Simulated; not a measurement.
**F4H2OW: molecular dynamics**

The plan is to follow the molecule's vibrations and see whether its bonds hold. The start is relaxed first. Runs: 150 steps of 0.5 fs under a Langevin thermostat at 50 K; 150 steps of 0.25 fs under a Langevin thermostat, set from 2000 K to 4000 K by a schedule.

Program: an electronic-structure code. Level of theory: RKS PBE/def2-SVP. These are calculated values, not measurements.

## 1. The structure to begin with

Bond lengths: W1–F2 1.850 Å, W1–H3 1.720 Å, W1–F4 1.850 Å, W1–O5 1.940 Å, O5–H6 1.010 Å, W1–F7 1.850 Å, W1–F8 1.850 Å. Angles (14 of 16 angles, heavy atoms first): F2–W1–F4 90.0°, F2–W1–O5 90.0°, F2–W1–F7 90.0°, F2–W1–F8 180.0°, F4–W1–O5 90.0°, F4–W1–F7 180.0°, F4–W1–F8 90.0°, O5–W1–F7 90.0°, O5–W1–F8 90.0°, F7–W1–F8 90.0°, F2–W1–H3 90.0°, H3–W1–F4 90.0°, H3–W1–O5 180.0°, H3–W1–F7 90.0°.

Coordinates:

```xyz
8

W     0.0000    0.0000    0.0000
F     0.0000    0.0000    1.8500
H     1.7200    0.0000    0.0000
F     0.0000    1.8500    0.0000
O    -1.9400    0.0000    0.0000
H    -2.2771   -0.1263    0.9437
F     0.0000   -1.8500    0.0000
F     0.0000    0.0000   -1.8500
```

## 2. Relaxing the start

Input file input.yaml:

```yaml
crystal:
  periodic: [false, false, false]
  atoms:
    - { symbol: W, position_ang: [0.0, 0.0, 0.0] }
    - { symbol: F, position_ang: [0.0, 0.0, 1.85] }
    - { symbol: H, position_ang: [1.72, 0.0, 0.0] }
    - { symbol: F, position_ang: [0.0, 1.85, 0.0] }
    - { symbol: O, position_ang: [-1.94, 0.0, 0.0] }
    - { symbol: H, position_ang: [-2.2771, -0.1263, 0.9437] }
    - { symbol: F, position_ang: [0.0, -1.85, 0.0] }
    - { symbol: F, position_ang: [0.0, 0.0, -1.85] }
basis:
  gaussian: { orbitals: def2-SVP }
hamiltonian:
  xc: pbe
relax:
  f_tol: 0.02
  max_steps: 40
```

Started as:

```bash
> dft run input.yaml --threads 2 --pin off --max-ram 3072MiB --backend cpu --events-out ev --progress --plain --runs-dir out
```

Output, cut to the lines that bear on the results:

```text
Warning: RAYON_NUM_THREADS=2 ignored (pool sized by the plan → 2); use --threads N
[...]
Functional definition: PBE
[...]
1158 factors; their error is unknown
[...]
mean field -14756.59841967 eV, -542.2949895411 hartree, gradient 5.9e-5 eV, S^2 0.000000; 0 other end points of the search recorded, 0 dependent functions left out
[...]
reference -14756.59849147 eV, -542.2949921797 hartree; 30, 30 occupied and 82, 82 virtual orbitals, 1158 factors
relax step   1: F+E_penalty+E_count = -14756.59841967 eV  Δ(F+E_penalty+E_count) = +0.000e0 eV  max|allowed force component| = 2.141e0 eV/Å  Δτ_max = 0.0000 Å  (32 SCF iters, accepted)
[...]
relax step   5: F+E_penalty+E_count = -14757.30573885 eV  Δ(F+E_penalty+E_count) = -6.011e-3 eV  max|allowed force component| = 4.452e-1 eV/Å  Δτ_max = 0.1301 Å  (37 SCF iters, accepted)
[...]
relax step   9: F+E_penalty+E_count = -14757.36330444 eV  Δ(F+E_penalty+E_count) = -3.161e-3 eV  max|allowed force component| = 5.987e-2 eV/Å  Δτ_max = 0.0147 Å  (33 SCF iters, accepted)
[...]
relax step  13: F+E_penalty+E_count = -14757.37120829 eV  Δ(F+E_penalty+E_count) = -2.240e-3 eV  max|allowed force component| = 5.612e-2 eV/Å  Δτ_max = 0.0667 Å  (32 SCF iters, accepted)
[...]
relax step  17: F+E_penalty+E_count = -14757.37159895 eV  Δ(F+E_penalty+E_count) = +5.310e-5 eV  max|allowed force component| = 6.555e-2 eV/Å  Δτ_max = 0.0189 Å  (32 SCF iters, rejected (line search))
[...]
relax step  18: F+E_penalty+E_count = -14757.37174924 eV  Δ(F+E_penalty+E_count) = -9.719e-5 eV  max|allowed force component| = 8.036e-3 eV/Å  Δτ_max = 0.0091 Å  (33 SCF iters, accepted)
1158 factors; their error is unknown
[...]
mean field -14757.37174924 eV, -542.3234088789 hartree, gradient 1.8e-5 eV, S^2 0.000000; 1 other end points of the search recorded, 0 dependent functions left out
[...]
reference -14757.37182034 eV, -542.3234114915 hartree; 30, 30 occupied and 82, 82 virtual orbitals, 1158 factors
Total energy: -14757.37182034 eV, -542.3234114915 hartree
Atom 0 at    -0.108702    -0.006318    -0.153659 Å, force    -0.007674    -0.000136     0.002689 eV/Å
Atom 1 at    -0.129633    -0.015458     1.779506 Å, force     0.008036    -0.002346     0.003396 eV/Å
Atom 2 at     1.503603    -0.010640     0.426961 Å, force    -0.002286     0.000203     0.000701 eV/Å
Atom 3 at     0.163655     1.832897    -0.244383 Å, force    -0.001328    -0.001238     0.000743 eV/Å
Atom 4 at    -1.948210    -0.043117     0.254424 Å, force     0.000002     0.002023    -0.004621 eV/Å
Atom 5 at    -2.251939    -0.067511     1.189957 Å, force     0.000293     0.001496    -0.001691 eV/Å
Atom 6 at     0.191506    -1.838568    -0.292274 Å, force     0.002332     0.000989     0.000715 eV/Å
Atom 7 at     0.082621     0.022415    -2.016831 Å, force     0.000626    -0.000991    -0.001933 eV/Å
Dipole moment:    -0.350357    -0.010685     0.134626 e Å
```

It took 68 s on 2 threads of Intel Xeon Platinum 8259CL at 2.50GHz (Skylake/Cascade Lake), shared host; peak memory 0.18 GiB.

The steps of the relaxation:

| step | energy from step 1 (eV) | largest force component (eV/Å) |
| --- | --- | --- |
| 1 | 0.0000 | 2.1411 |
| 2 | -0.4093 | 1.2759 |
| 3 | -0.5270 | 1.6762 |
| 4 | -0.7013 | 1.2577 |
| 5 | -0.7073 | 0.4452 |
| 6 | -0.7551 | 0.4441 |
| 7 | -0.7617 | 0.1506 |
| 8x | -0.7602 | 0.4838 |
| 9 | -0.7649 | 0.0599 |
| 10 | -0.7676 | 0.0872 |
| 11 | -0.7694 | 0.0956 |
| 12 | -0.7705 | 0.0494 |
| 13 | -0.7728 | 0.0561 |
| 14x | -0.7726 | 0.0981 |
| 15 | -0.7732 | 0.0207 |
| 16x | -0.7722 | 0.0821 |
| 17x | -0.7732 | 0.0656 |
| 18 | -0.7733 | 0.0080 |

Step 1 is the start. 4 steps were tried and not accepted (8, 14, 16, 17; marked x where the table lists them).

After: Bond lengths: W1–F2 1.933 Å, W1–H3 1.714 Å, W1–F4 1.861 Å, W1–O5 1.885 Å, O5–H6 0.984 Å, W1–F7 1.862 Å, W1–F8 1.873 Å. Angles (14 of 16 angles, heavy atoms first): F2–W1–F4 93.2°, F2–W1–O5 76.9°, F2–W1–F7 94.1°, F2–W1–F8 174.7°, F4–W1–O5 99.9°, F4–W1–F7 160.9°, F4–W1–F8 85.5°, O5–W1–F7 98.9°, O5–W1–F8 108.4°, F7–W1–F8 85.7°, F2–W1–H3 70.8°, H3–W1–F4 83.2°, H3–W1–O5 147.7°, H3–W1–F7 82.6°.

## 3. Run 1

150 steps of 0.5 fs under a Langevin thermostat at 50 K, from the relaxed start.

Input file input.yaml:

```yaml
crystal:
  periodic: [false, false, false]
  atoms:
    - { symbol: W, position_ang: [-0.108702, -0.006318, -0.153659] }
    - { symbol: F, position_ang: [-0.129633, -0.015458, 1.779506] }
    - { symbol: H, position_ang: [1.503603, -0.01064, 0.426961] }
    - { symbol: F, position_ang: [0.163655, 1.832897, -0.244383] }
    - { symbol: O, position_ang: [-1.94821, -0.043117, 0.254424] }
    - { symbol: H, position_ang: [-2.251939, -0.067511, 1.189957] }
    - { symbol: F, position_ang: [0.191506, -1.838568, -0.292274] }
    - { symbol: F, position_ang: [0.082621, 0.022415, -2.016831] }
basis:
  gaussian: { orbitals: def2-SVP }
hamiltonian:
  xc: pbe
md:
  timestep: 0.5
  n_steps: 150
  ensemble: nvt_langevin
  temperature: 50.0
  initial_velocities: maxwell_boltzmann
  seed: 580526
  friction: 0.02
```

Started as:

```bash
> dft run input.yaml --threads 2 --pin off --max-ram 3072MiB --backend cpu --events-out ev --progress --plain --runs-dir out
```

Output, cut to the lines that bear on the results:

```text
Warning: RAYON_NUM_THREADS=2 ignored (pool sized by the plan → 2); use --threads N
[...]
[... 1 set-up line as earlier in the session ...]
[...]
1158 factors; their error is unknown
[...]
mean field -14757.37174412 eV, -542.3234086905 hartree, gradient 3.4e-5 eV, S^2 0.000000; 0 other end points of the search recorded, 0 dependent functions left out
[...]
reference -14757.37181531 eV, -542.3234113066 hartree; 30, 30 occupied and 82, 82 virtual orbitals, 1158 factors
md step     0: t =     0.00 fs  T =    43.7 K  F+E_penalty+E_count = -14757.37174412 eV  E_kin = 0.045241 eV  (33 SCF iters)
[...]
md step    18: t =     9.00 fs  T =    19.2 K  F+E_penalty+E_count = -14757.35511843 eV  E_kin = 0.019890 eV  (34 SCF iters)
[...]
md step    36: t =    18.00 fs  T =    33.3 K  F+E_penalty+E_count = -14757.35837241 eV  E_kin = 0.034417 eV  (33 SCF iters)
[...]
md step    54: t =    27.00 fs  T =    50.3 K  F+E_penalty+E_count = -14757.35252095 eV  E_kin = 0.052051 eV  (34 SCF iters)
[...]
md step    72: t =    36.00 fs  T =    36.7 K  F+E_penalty+E_count = -14757.34621526 eV  E_kin = 0.037907 eV  (34 SCF iters)
md step    73: t =    36.50 fs  T =    35.2 K  F+E_penalty+E_count = -14757.34730525 eV  E_kin = 0.036446 eV  (33 SCF iters)
md step    74: t =    37.00 fs  T =    39.0 K  F+E_penalty+E_count = -14757.34835319 eV  E_kin = 0.040351 eV  (33 SCF iters)
```

## 4. The log goes on: dynamics from the start

Output, continued, cut to the lines that bear on the results:

```text
md step    75: t =    37.50 fs  T =    37.0 K  F+E_penalty+E_count = -14757.34907840 eV  E_kin = 0.038272 eV  (34 SCF iters)
[...]
md step    94: t =    47.00 fs  T =    34.0 K  F+E_penalty+E_count = -14757.34963320 eV  E_kin = 0.035118 eV  (33 SCF iters)
[...]
md step   113: t =    56.50 fs  T =    41.9 K  F+E_penalty+E_count = -14757.34878016 eV  E_kin = 0.043299 eV  (34 SCF iters)
[...]
md step   132: t =    66.00 fs  T =    47.5 K  F+E_penalty+E_count = -14757.34919667 eV  E_kin = 0.049138 eV  (35 SCF iters)
[...]
md step   149: t =    74.50 fs  T =    31.9 K  F+E_penalty+E_count = -14757.33039740 eV  E_kin = 0.032993 eV  (33 SCF iters)
[...]
md step   150: t =    75.00 fs  T =    34.6 K  F+E_penalty+E_count = -14757.32842952 eV  E_kin = 0.035799 eV  (34 SCF iters)
Total energy: -14757.32850066 eV, -542.3218195228 hartree
Atom 0 at    -0.136991    -0.015942    -0.105420 Å, force     0.470047    -0.261648    -0.488715 eV/Å
Atom 1 at    -0.175727    -0.069488     1.845144 Å, force    -0.236679     0.030648    -0.137385 eV/Å
Atom 2 at     1.411142     0.019386     0.571221 Å, force     0.349481    -0.106185    -0.054152 eV/Å
Atom 3 at     0.144974     1.813438    -0.256484 Å, force    -0.014959     0.188901     0.211799 eV/Å
Atom 4 at    -1.951172    -0.017019     0.280217 Å, force    -0.753513     0.029852     0.497751 eV/Å
Atom 5 at    -2.256342    -0.050015     1.223053 Å, force     0.091926     0.035538    -0.237790 eV/Å
Atom 6 at     0.101752    -1.861924    -0.280219 Å, force     0.117114     0.256196     0.059730 eV/Å
Atom 7 at     0.101302     0.029372    -1.972775 Å, force    -0.023416    -0.173301     0.148763 eV/Å
Dipole moment:    -0.350071     0.006564     0.162603 e Å
```

Wall time 8.9 min (2 threads of Intel Xeon Platinum 8259CL at 2.50GHz (Skylake/Cascade Lake), shared host); peak memory 0.18 GiB.

## 5. What the atoms did

The trajectory, every 8 steps (energies from step 0):

| time (fs) | T (K) | potential energy change (meV/atom) |
| --- | --- | --- |
| 0.0 | 44 | 0.0 |
| 4.0 | 24 | 0.8 |
| 8.0 | 21 | 1.9 |
| 12.0 | 16 | 2.7 |
| 16.0 | 28 | 2.3 |
| 20.0 | 40 | 1.4 |
| 24.0 | 50 | 1.6 |
| 28.0 | 51 | 2.5 |
| 32.0 | 49 | 3.2 |
| 36.0 | 37 | 3.2 |
| 40.0 | 30 | 3.5 |
| 44.0 | 33 | 3.4 |
| 48.0 | 30 | 2.8 |
| 52.0 | 32 | 2.8 |
| 56.0 | 41 | 2.9 |
| 60.0 | 34 | 2.4 |
| 64.0 | 45 | 2.4 |
| 68.0 | 41 | 3.1 |
| 72.0 | 39 | 3.9 |
| 75.0 | 35 | 5.4 |

time (fs), T (K) and a bar:
```
      0.0         44 #####################
      3.5         26 #####
      6.5         25 #####
     10.0         20 
     13.0         20 
     16.5         27 ######
     19.5         41 ###################
     23.0         48 #########################
     26.0         53 ##############################
     29.5         53 #############################
     32.5         44 ######################
     36.0         37 ###############
     39.0         35 #############
     42.5         36 ##############
     45.5         35 #############
     49.0         34 ############
     52.0         32 ##########
     55.5         33 ###########
     58.5         36 ##############
     62.0         43 #####################
     65.0         46 #######################
     68.5         39 #################
     71.5         41 ##################
     75.0         35 #############
```

## 6. Positions and forces

Positions (Å) and forces (eV/Å):

```xyz
8
time_fs=9.5 T=18 dE=0.0173
W    -0.109   -0.007   -0.153   -0.115    0.587    0.082
F    -0.131   -0.016    1.801   -0.129    0.030   -0.310
H     1.479   -0.047    0.476    0.022    0.108   -0.065
F     0.172    1.837   -0.251    0.020   -0.185    0.023
O    -1.949   -0.031    0.269    0.225    0.083    0.088
H    -2.186    0.000    1.226   -0.039   -0.064   -0.039
F     0.192   -1.820   -0.291    0.055   -0.568   -0.054
F     0.089    0.017   -2.026   -0.040    0.010    0.276
8
time_fs=19.0 T=39 dE=0.0117
W    -0.115   -0.006   -0.150    0.164    0.150   -0.082
F    -0.129   -0.021    1.808   -0.086    0.002   -0.324
H     1.474    0.005    0.470    0.060   -0.011   -0.012
F     0.172    1.828   -0.252   -0.008    0.084   -0.020
O    -1.940   -0.015    0.287   -0.050    0.073    0.015
H    -2.175    0.019    1.242   -0.060   -0.046    0.066
F     0.184   -1.829   -0.289    0.052   -0.279    0.017
F     0.097    0.006   -2.024   -0.072    0.027    0.340
8
time_fs=28.0 T=51 dE=0.0197
W    -0.124   -0.006   -0.143    0.523   -0.603   -0.069
F    -0.144   -0.029    1.797    0.179   -0.038    0.017
H     1.490    0.050    0.440   -0.081   -0.143    0.018
F     0.169    1.818   -0.248   -0.053    0.367   -0.061
O    -1.935   -0.007    0.304   -0.573    0.038    0.036
H    -2.223    0.000    1.249    0.090   -0.006   -0.144
F     0.170   -1.850   -0.291   -0.019    0.324    0.129
F     0.101   -0.006   -2.007   -0.066    0.061    0.074
8
time_fs=37.5 T=37 dE=0.0227
W    -0.130   -0.010   -0.136   -0.022   -0.393   -0.211
F    -0.163   -0.042    1.780    0.242   -0.052    0.608
H     1.470    0.023    0.461    0.054   -0.090   -0.034
F     0.158    1.826   -0.235   -0.052    0.026   -0.043
O    -1.956   -0.004    0.312   -0.282    0.014   -0.187
H    -2.250   -0.007    1.254    0.120    0.004   -0.152
F     0.153   -1.858   -0.292   -0.036    0.389    0.160
F     0.103   -0.014   -1.992   -0.024    0.102   -0.141
8
time_fs=47.0 T=34 dE=0.0221
W    -0.130   -0.011   -0.132   -0.685    0.006    0.265
F    -0.175   -0.054    1.788    0.210   -0.010    0.473
H     1.472   -0.047    0.483   -0.060    0.068   -0.125
F     0.146    1.827   -0.230    0.065    0.008    0.013
O    -1.984    0.007    0.313    0.416   -0.010   -0.459
H    -2.251    0.002    1.260    0.059   -0.010   -0.011
F     0.137   -1.844   -0.289   -0.008   -0.128    0.063
F     0.102   -0.004   -1.985    0.004    0.076   -0.219
8
time_fs=56.0 T=41 dE=0.0236
W    -0.133   -0.015   -0.127   -0.697    0.338    0.233
F    -0.182   -0.062    1.818    0.280    0.055   -0.232
H     1.474   -0.092    0.433    0.109    0.155    0.205
F     0.140    1.827   -0.233    0.092   -0.086    0.088
O    -1.979    0.003    0.302    0.158    0.046    0.057
H    -2.244    0.022    1.255    0.070   -0.056   -0.263
F     0.120   -1.838   -0.282    0.007   -0.469   -0.024
F     0.102    0.006   -1.983   -0.018    0.016   -0.064
8
time_fs=65.5 T=45 dE=0.0222
W    -0.137   -0.017   -0.117    0.532    0.338    0.268
F    -0.179   -0.066    1.841    0.001    0.059   -0.440
H     1.485   -0.026    0.511   -0.349   -0.002   -0.144
F     0.145    1.825   -0.239   -0.023   -0.133    0.131
O    -1.964   -0.012    0.288   -0.334    0.127    0.441
H    -2.245    0.014    1.241    0.108   -0.060   -0.382
F     0.106   -1.846   -0.278    0.103   -0.265   -0.002
F     0.101    0.015   -1.980   -0.038   -0.064    0.127
8
time_fs=75.0 T=35 dE=0.0433
W    -0.137   -0.016   -0.105    0.470   -0.262   -0.489
F    -0.176   -0.070    1.845   -0.237    0.031   -0.137
H     1.411    0.019    0.571    0.349   -0.106   -0.054
F     0.145    1.813   -0.257   -0.015    0.189    0.212
O    -1.951   -0.017    0.280   -0.753    0.030    0.498
H    -2.256   -0.050    1.223    0.092    0.035   -0.238
F     0.102   -1.862   -0.280    0.117    0.256    0.060
F     0.101    0.029   -1.973   -0.023   -0.173    0.149
```

On run 1: Against a set 50 K the second half averages 37 K with a spread of 6 K; 3 meV/atom has gone into potential energy, and a thermostat that acts over some 50 fs has not made it up in 75 fs. The bonding pattern survives the run.

(Continued in part 2 of 2.)
